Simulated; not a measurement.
**La3Bi (element-swapped structure): how the settings move a single-point run**

Aim: see which settings change the result for La3Bi (element-swapped structure), by how much, and at what cost.

Program: an electronic-structure code. Level of theory: reference: DFT PBE, plane waves, PAW, scalar-relativistic, no spin polarisation. These are calculated values, not measurements.

### 1 The system as given

Symmetry: P6_3/mmc, No. 194, hexagonal system. Conventional cell: a = 5.891 Å, b = 5.891 Å, c = 10.425 Å, α = 90.00°, β = 90.00°, γ = 120.00°. Bi (site symmetry -6m2) has 11 La at 3.40 to 3.82 Å as nearest neighbours. Around La (site symmetry -6m2) lie 3 Bi at 3.40 Å and 6 La at 3.82 Å. Around La (site symmetry 3m) lie 4 Bi at 3.47 to 3.82 Å and 7 La at 3.48 to 3.82 Å.

Coordinates:

```xyz
8
Lattice="2.9456 5.1019 0.0000 -2.9456 5.1019 0.0000 0.0000 0.0000 10.4254" Properties=species:S:1:pos:R:3 pbc="T T T"
Bi   -0.0003    3.4014    2.6063
Bi   -0.0003    6.8023    7.8190
La    0.0000    0.0000    2.6063
La    0.0000    0.0000    7.8190
La   -0.0003    3.4014    6.0780
La   -0.0003    6.8023    0.8653
La   -0.0003    3.4014    9.5601
La    0.0000    6.8028    4.3474
```

### 2 Baseline

Input file input.yaml:

```yaml
crystal:
  lattice:
    - [2.945575, 5.101881, 0.0]
    - [-2.945575, 5.101881, 0.0]
    - [0.0, 0.0, 10.425372]
  atoms:
    - { symbol: Bi, position: [0.3333, 0.3334, 0.25] }
    - { symbol: Bi, position: [0.6666, 0.6667, 0.75] }
    - { symbol: La, position: [0.0, 0.0, 0.25] }
    - { symbol: La, position: [0.0, 0.0, 0.75] }
    - { symbol: La, position: [0.3333, 0.3334, 0.583] }
    - { symbol: La, position: [0.6666, 0.6667, 0.083] }
    - { symbol: La, position: [0.3333, 0.3334, 0.917] }
    - { symbol: La, position: [0.6667, 0.6667, 0.417] }
  symmetry: { tolerance: 0.0003 }
kpoints:
  mp_grid: { grid: [4, 4, 2], shift: [0, 0, 0] }
magnetization:
  spin_polarized: false
scf:
  occupations: { method: fermi_dirac, width: 0.0982 }
hamiltonian:
  pseudopotentials: { kind: paw }
  xc: pbe
basis:
  ecutwfc: 420
output:
  forces: true
  stress: true
  eigenvalues: true
  write_density: true
  write_potential: true
  elf: true
  volumetric_format: npy
```

Command:

```bash
$ dft run input.yaml --threads 1 --pin off --max-ram 2560MiB --backend cpu --events-out ev --progress --plain --runs-dir out
```

Output, shortened:

```text
Warning: the atoms were moved onto the symmetric positions of the space group found under crystal.symmetry.tolerance 3.0e-4 (fractional; no operation is sought that the atoms, as they stand in a round, miss by more than twice it, and no atom is moved by as much as it), and the run uses [...]
Warning: RAYON_NUM_THREADS=1 ignored (pool sized by the plan → 1); use --threads N
[...]
Pseudopotentials: kind: paw
Pseudopotential: Bi, paw, valence charge 15, recommended cutoff 420 eV (normal), Bi.paw
Pseudopotential: La, paw, valence charge 11, recommended cutoff 420 eV (normal), La.paw
Functional definition: PBE
[...]
Crystal: 8 atoms, lattice volume = 313.344 Å³
Basis set: ecut = 420 eV, 6071 PW (Γ), exchange–correlation on 80×80×144 points (8 copies of the dense FFT grid, shifted against one another)
Bands: 58, of which v1, the nominal top of the filled ones, is band 48 counted from 1 (47 counted from 0)
Symmetry: 24 space group operations
Space group: P63/mmc (ITA 194), of the structure as read, at distance tolerance 2.0e-3 Å
k-points: 8 of 32
[...]
SCF iter   1: F=—  HF=-62296.125972 eV  |F-HF|=—  |Δ(HF+E_count)|=         —  Δρ=3.87e-3  dr2=6.20e-2  ethr=1.77e-3  ⟨swp⟩=7.1  Hψ=2195  notcnv=0
[...]
SCF iter   7: F=-62296.129622 eV  HF=-62296.129622 eV  |F-HF|=6.34e-9  |Δ(HF+E_count)|=   3.34e-7  Δρ=3.69e-6  dr2=4.61e-8  ethr=1.04e-10  ⟨swp⟩=15.0  Hψ=4970  notcnv=0
[...]
SCF converged after 7 iterations
Free energy (F): -62296.129622 eV
[...]
E sigma→0 (E₀):  -62295.907917 eV
Entropy (-TS):   -0.443411 eV (-55.426 meV/atom)
Fermi energy:    10.033496 eV
[...]
--- Forces (eV/Å), atoms counted from 1 ---
  atom   1  Bi    -0.00000000    -0.00000000     0.00000000
  atom   2  Bi     0.00000000     0.00000000     0.00000000
  atom   3  La    -0.00000000     0.00000000     0.00000000
  atom   4  La     0.00000000    -0.00000000     0.00000000
  atom   5  La     0.00000000     0.00000000     0.15203411
  atom   6  La     0.00000000    -0.00000000     0.15203411
  atom   7  La    -0.00000000     0.00000000    -0.15203411
  atom   8  La     0.00000000    -0.00000000    -0.15203411
[...]
--- Stress (GPa, compression-positive) ---
       -2.815877       0.000000       0.000000
        0.000000      -2.815877       0.000000
        0.000000       0.000000      -3.181334
  P = ⅓ Tr σ = -2.9377 GPa (-29.377 kbar)
--- Band table (eV; the first three rows and the last of 8) ---
[...]
```

Wall time 12 s (1 thread of Arm Neoverse V2, shared host); peak memory 0.56 GiB.

### 3 Changing settings: chi_scale 0.0, scf.algorithm direct_min, eigensolver.kind davidson, basis.precision f64

input.yaml, as its differences from that of step 2:

```diff
@@ -21,2 +21,5 @@
   occupations: { method: fermi_dirac, width: 0.0982 }
+  initial_density: { chi_scale: 0.0 }
+  algorithm: direct_min
+  eigensolver: { kind: davidson }
 hamiltonian:
@@ -26,2 +29,3 @@
   ecutwfc: 420
+  precision: f64
 output:
@@ -30,5 +34 @@
   eigenvalues: true
-  write_density: true
-  write_potential: true
-  elf: true
-  volumetric_format: npy
```

Command:

```bash
$ dft run input.yaml --threads 1 --pin off --max-ram 2560MiB --backend cpu --events-out ev --progress --plain --runs-dir out
```

Output, shortened:

```text
Warning: the atoms were moved onto the symmetric positions of the space group found under crystal.symmetry.tolerance 3.0e-4 (fractional; no operation is sought that the atoms, as they stand in a round, miss by more than twice it, and no atom is moved by as much as it), and the run uses [...]
Warning: RAYON_NUM_THREADS=1 ignored (pool sized by the plan → 1); use --threads N
[...]
Pseudopotentials: kind: paw
Pseudopotential: Bi, paw, valence charge 15, recommended cutoff 420 eV (normal), Bi.paw
Pseudopotential: La, paw, valence charge 11, recommended cutoff 420 eV (normal), La.paw
Functional definition: PBE
[...]
Crystal: 8 atoms, lattice volume = 313.344 Å³
Basis set: ecut = 420 eV, 6071 PW (Γ), exchange–correlation on 80×80×144 points (8 copies of the dense FFT grid, shifted against one another)
Bands: 58, of which v1, the nominal top of the filled ones, is band 48 counted from 1 (47 counted from 0)
Symmetry: 24 space group operations
Space group: P63/mmc (ITA 194), of the structure as read, at distance tolerance 2.0e-3 Å
k-points: 8 of 32
[...]
SCF converged after 9 iterations
Stability not checked: this state was not tested for a lower state beside it, because a direct minimisation reached the state, and no test of it is asked (direct_minimisation; see scf.lower_state_search)
Free energy (F): -62296.129622 eV
[...]
E sigma→0 (E₀):  -62295.907916 eV
Entropy (-TS):   -0.443412 eV (-55.427 meV/atom)
Fermi energy:    10.033494 eV
[...]
--- Forces (eV/Å), atoms counted from 1 ---
  atom   1  Bi     0.00000000    -0.00000000     0.00000000
  atom   2  Bi     0.00000000     0.00000000     0.00000000
  atom   3  La    -0.00000000     0.00000000     0.00000000
  atom   4  La     0.00000000    -0.00000000     0.00000000
  atom   5  La     0.00000000     0.00000000     0.15197784
  atom   6  La    -0.00000000    -0.00000000     0.15197784
  atom   7  La     0.00000000     0.00000000    -0.15197784
  atom   8  La     0.00000000    -0.00000000    -0.15197784
[...]
--- Stress (GPa, compression-positive) ---
       -2.815894       0.000000       0.000000
        0.000000      -2.815894      -0.000000
        0.000000      -0.000000      -3.181317
  P = ⅓ Tr σ = -2.9377 GPa (-29.377 kbar)
--- Band table (eV; the first three rows and the last of 8) ---
[...]
```

Wall time 68 s (1 thread of Arm Neoverse V2, shared host); peak memory 0.7 GiB.

The changed start, solver and arithmetic precision doesn't alter the result here (within 0.5 meV/atom).

### 4 Changing settings: dispersion d3bj

input.yaml, as its differences from that of step 2:

```diff
@@ -24,2 +24,3 @@
   xc: pbe
+  dispersion: d3bj
 basis:
@@ -30,5 +31 @@
   eigenvalues: true
-  write_density: true
-  write_potential: true
-  elf: true
-  volumetric_format: npy
```

Command:

```bash
$ dft run input.yaml --threads 1 --pin off --max-ram 2560MiB --backend cpu --events-out ev --progress --plain --runs-dir out
```

Output, shortened:

```text
Warning: the atoms were moved onto the symmetric positions of the space group found under crystal.symmetry.tolerance 3.0e-4 (fractional; no operation is sought that the atoms, as they stand in a round, miss by more than twice it, and no atom is moved by as much as it), and the run uses [...]
Warning: RAYON_NUM_THREADS=1 ignored (pool sized by the plan → 1); use --threads N
[...]
Pseudopotentials: kind: paw
Pseudopotential: Bi, paw, valence charge 15, recommended cutoff 420 eV (normal), Bi.paw
Pseudopotential: La, paw, valence charge 11, recommended cutoff 420 eV (normal), La.paw
Functional definition: PBE
[...]
Crystal: 8 atoms, lattice volume = 313.344 Å³
Basis set: ecut = 420 eV, 6071 PW (Γ), exchange–correlation on 80×80×144 points (8 copies of the dense FFT grid, shifted against one another)
Bands: 58, of which v1, the nominal top of the filled ones, is band 48 counted from 1 (47 counted from 0)
Symmetry: 24 space group operations
Space group: P63/mmc (ITA 194), of the structure as read, at distance tolerance 2.0e-3 Å
k-points: 8 of 32
[...]
SCF iter   7: F=-62299.231149 eV  HF=-62299.231149 eV  |F-HF|=6.32e-9  |Δ(HF+E_count)|=   3.34e-7  Δρ=3.69e-6  dr2=4.61e-8  ethr=1.04e-10  ⟨swp⟩=15.5  Hψ=2598  notcnv=0
[...]
SCF converged after 7 iterations
Free energy (F): -62299.231149 eV
[...]
E sigma→0 (E₀):  -62299.009444 eV
Entropy (-TS):   -0.443411 eV (-55.426 meV/atom)
Fermi energy:    10.033496 eV
[...]
--- Forces (eV/Å), atoms counted from 1 ---
  atom   1  Bi     0.00000000    -0.00000000     0.00000000
  atom   2  Bi     0.00000000     0.00000000     0.00000000
  atom   3  La    -0.00000000     0.00000000     0.00000000
  atom   4  La     0.00000000    -0.00000000     0.00000000
  atom   5  La     0.00000000     0.00000000     0.15036743
  atom   6  La    -0.00000000    -0.00000000     0.15036743
  atom   7  La     0.00000000     0.00000000    -0.15036743
  atom   8  La    -0.00000000    -0.00000000    -0.15036743
[...]
--- Stress (GPa, compression-positive) ---
       -4.438748       0.000000      -0.000000
        0.000000      -4.438748      -0.000000
       -0.000000      -0.000000      -4.812963
  P = ⅓ Tr σ = -4.5635 GPa (-45.635 kbar)
--- Band table (eV; the first three rows and the last of 8) ---
[...]
```

Wall time 8.9 s (1 thread of Arm Neoverse V2, shared host); peak memory 0.56 GiB.

The energy moves by -387.7 meV/atom, nearly all of it the dispersion term itself (-387.7 meV/atom); that offset belongs to the model and is no gain or loss of stability; the pressure goes from -2.9 to -4.6 GPa.

### 5 Variant: chi_scale 0.0

input.yaml, as its differences from that of step 2:

```diff
@@ -21,2 +21,3 @@
   occupations: { method: fermi_dirac, width: 0.0982 }
+  initial_density: { chi_scale: 0.0 }
 hamiltonian:
```

Command:

```bash
$ dft run input.yaml --threads 1 --pin off --max-ram 2560MiB --backend cpu --events-out ev --progress --plain --runs-dir out
```

Output, shortened:

```text
Warning: the atoms were moved onto the symmetric positions of the space group found under crystal.symmetry.tolerance 3.0e-4 (fractional; no operation is sought that the atoms, as they stand in a round, miss by more than twice it, and no atom is moved by as much as it), and the run uses [...]
Warning: RAYON_NUM_THREADS=1 ignored (pool sized by the plan → 1); use --threads N
[...]
Pseudopotentials: kind: paw
Pseudopotential: Bi, paw, valence charge 15, recommended cutoff 420 eV (normal), Bi.paw
Pseudopotential: La, paw, valence charge 11, recommended cutoff 420 eV (normal), La.paw
Functional definition: PBE
[...]
Crystal: 8 atoms, lattice volume = 313.344 Å³
Basis set: ecut = 420 eV, 6071 PW (Γ), exchange–correlation on 80×80×144 points (8 copies of the dense FFT grid, shifted against one another)
Bands: 58, of which v1, the nominal top of the filled ones, is band 48 counted from 1 (47 counted from 0)
Symmetry: 24 space group operations
Space group: P63/mmc (ITA 194), of the structure as read, at distance tolerance 2.0e-3 Å
k-points: 8 of 32
[...]
SCF iter   9: F=-62296.129622 eV  HF=-62296.129622 eV  |F-HF|=4.79e-9  |Δ(HF+E_count)|=   2.36e-8  Δρ=1.64e-6  dr2=1.42e-8  ethr=1.04e-10  ⟨swp⟩=13.6  Hψ=4603  notcnv=0
[...]
SCF converged after 9 iterations
Free energy (F): -62296.129622 eV
[...]
E sigma→0 (E₀):  -62295.907916 eV
Entropy (-TS):   -0.443414 eV (-55.427 meV/atom)
Fermi energy:    10.033488 eV
[...]
--- Forces (eV/Å), atoms counted from 1 ---
  atom   1  Bi    -0.00000000    -0.00000000     0.00000000
  atom   2  Bi     0.00000000     0.00000000     0.00000000
  atom   3  La    -0.00000000     0.00000000     0.00000000
  atom   4  La     0.00000000    -0.00000000     0.00000000
  atom   5  La    -0.00000000     0.00000000     0.15199123
  atom   6  La    -0.00000000    -0.00000000     0.15199123
  atom   7  La     0.00000000     0.00000000    -0.15199123
  atom   8  La    -0.00000000    -0.00000000    -0.15199123
[...]
--- Stress (GPa, compression-positive) ---
       -2.815863       0.000000       0.000000
        0.000000      -2.815863       0.000000
        0.000000       0.000000      -3.181282
  P = ⅓ Tr σ = -2.9377 GPa (-29.377 kbar)
--- Band table (eV; the first three rows and the last of 8) ---
[...]
```

Run time: 14 s. Hardware: 1 thread of Arm Neoverse V2, shared host; peak memory 0.54 GiB.

The changed start doesn't alter the result here (within 0.5 meV/atom). Cost: 9 SCF cycles against 7.

### 6 A run with other settings

input.yaml, as its differences from that of step 2:

```diff
@@ -6,3 +6,3 @@
   atoms:
-    - { symbol: Bi, position: [0.3333, 0.3334, 0.25] }
+    - { symbol: bi, position: [0.3333, 0.3334, 0.25] }
     - { symbol: Bi, position: [0.6666, 0.6667, 0.75] }
@@ -21,2 +21,3 @@
   occupations: { method: fermi_dirac, width: 0.0982 }
+  max_iter: 80
 hamiltonian:
@@ -30,5 +31 @@
   eigenvalues: true
-  write_density: true
-  write_potential: true
-  elf: true
-  volumetric_format: npy
```

Command:

```bash
$ dft run input.yaml --threads 1 --pin off --max-ram 2560MiB --backend cpu --events-out ev --progress --plain --runs-dir out
```

Output:

```text
Error: YAML parse error: error: line 7 column 17: `bi` is not an element symbol (H … Og, case-exact)
 --> <input>:7:17
  |
5 |     - [0.0, 0.0, 10.425372]
6 |   atoms:
7 |     - { symbol: bi, position: [0.3333, 0.3334, 0.25] }
  |                 ^ `bi` is not an element symbol (H … Og, case-exact)
8 |     - { symbol: Bi, position: [0.6666, 0.6667, 0.75] }
9 |     - { symbol: La, position: [0.0, 0.0, 0.25] }
  |
```

It took 0.01 s on 1 thread of Arm Neoverse V2, shared host; peak memory 0.09 GiB.

### 7 Reading the log

Nothing was computed: the input was turned down at the start. The line that matters: «line 7 column 17: `bi` is not an element symbol (H … Og, case-exact)»

An atom's symbol is no element symbol as the program reads them.

Fix: write the element's symbol correctly.

### 8 All runs together

| run | ending | energy change | pressure (GPa) | gap (eV) | force (eV/Å) | cycles | time |
| --- | --- | --- | --- | --- | --- | --- | --- |
| reference | converged | 0 | -2.9 | 0.00 | 0.15 | 7 | 12 s |
| 1: chi_scale 0.0, scf.algorithm direct_min, eigensolver.kind davidson, basis.precision f64 | converged | 0.0 meV/atom | -2.9 | 0.00 | 0.15 | 9 | 68 s |
| 2: dispersion d3bj | converged | -387.7 meV/atom (offset of the dispersion model) | -4.6 | 0.00 | 0.15 | 7 | 8.9 s |
| 3: chi_scale 0.0 | converged | 0.0 meV/atom | -2.9 | 0.00 | 0.15 | 9 | 14 s |
| 4: structure | refused | - | - | - | - | - | 0.01 s |

Times don't compare one to one where runs were asked for different outputs or read a saved state (see the inputs); cycles may leave out searches for a lower state.

Residual by cycle in the longest SCF loop of each run; runs are numbered as in the table. The quantity is the density residual dr2, in eV.

| cycle | reference | run 1 | run 2 | run 3 |
| --- | --- | --- | --- | --- |
| 1 | 0.062 | 1.91 | 0.062 | 1.93 |
| 2 | 0.0184 | 0.839 | 0.0184 | 0.592 |
| 3 | 0.0021 | 0.0277 | 0.0021 | 0.0121 |
| 4 | 2.4e-4 | 0.00159 | 2.4e-4 | 0.00231 |
| 5 | 1.6e-5 | 1.5e-4 | 1.6e-5 | 2.2e-4 |
| 6 | 8.6e-7 | 1.3e-5 | 8.6e-7 | 1.7e-5 |
| 7 | 4.6e-8 | 1.4e-6 | 4.6e-8 | 2.2e-6 |
| 8 | - | 1.4e-7 | - | 1.7e-7 |
| 9 | - | 9.9e-9 | - | 1.4e-8 |

**Reading.** Of the converged runs whose energies compare with the reference's, none moves it noticeably. The pressure spans -4.6 to -2.9 GPa over the reference and the converged variants. 1 of the 4 altered inputs did not end normally.

The reference is no final answer either: its mesh is coarse for a cell with so small a gap or none; the structure is made up and not relaxed.
